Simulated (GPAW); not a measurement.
Runs of GPAW 26.7.0 on Zr3MoC. It takes space group Pm-3m (No. 221, cubic). The conventional cell has a = 4.943 Å, b = 4.943 Å, c = 4.943 Å, α = 90.00°, β = 90.00°, γ = 90.00°. Around Zr (site symmetry 4/mmm) lie 2 Mo at 2.47 Å. Mo (site symmetry m-3m) is surrounded by 6 Zr at 2.47 Å. Around C (site symmetry m-3m) lie 12 Zr at 3.49 Å. The cell was built by a generator and needn't be a form met in nature.

```csv
level,potentials or basis,gap on the mesh (eV),pressure (GPa),relaxed volume (Å³/atom)
PBE,"GPAW PAW data sets (gpaw-data 1.2.1), pw",none,0.0,24.24
PBE+D4,"GPAW PAW data sets (gpaw-data 1.2.1), pw",none,0.0,23.72
LDA,"the program's PAW data sets (release 1.2.1) made for this functional, pw",none,0.0,22.47
PBE+D3(BJ),"GPAW PAW data sets (gpaw-data 1.2.1), pw",none,0.1,(b)
PBEsol,"PAW data sets generated in the run's folder for this functional, pw",none,0.1,(a)
```

Alike in all rows: task relaxation of cell and atoms; no spin polarisation; cell relaxed; k mesh 5 × 5 × 5; cutoff (eV) 800; smearing fermi-dirac 0.05 eV.

**Question.** Fill in the values left out.

**Answer.** (a) 23.21; (b) 23.26.

Caveats: the real-space grid changes only in steps as the cell moves; pairwise dispersion overbinds metals, which lowers pressure and volume (some runs).

A k mesh can miss the band edges, and the runs leave out spin-orbit coupling on Mo, Zr.

A gap of «none» marks a metal or a gap under the smearing width.

Wall time of the runs with 5 atoms in the input: PBE+D3(BJ) cell relaxation, 2.9 min; PBE cell relaxation, 3 min; PBE+D4 cell relaxation, 3.1 min; PBEsol cell relaxation, 4 min; LDA cell relaxation, 4.5 min. They ran on one thread of Arm Neoverse V1 or Arm Neoverse V2. This isn't a like-for-like benchmark. The hosts were shared, so the times are rough.
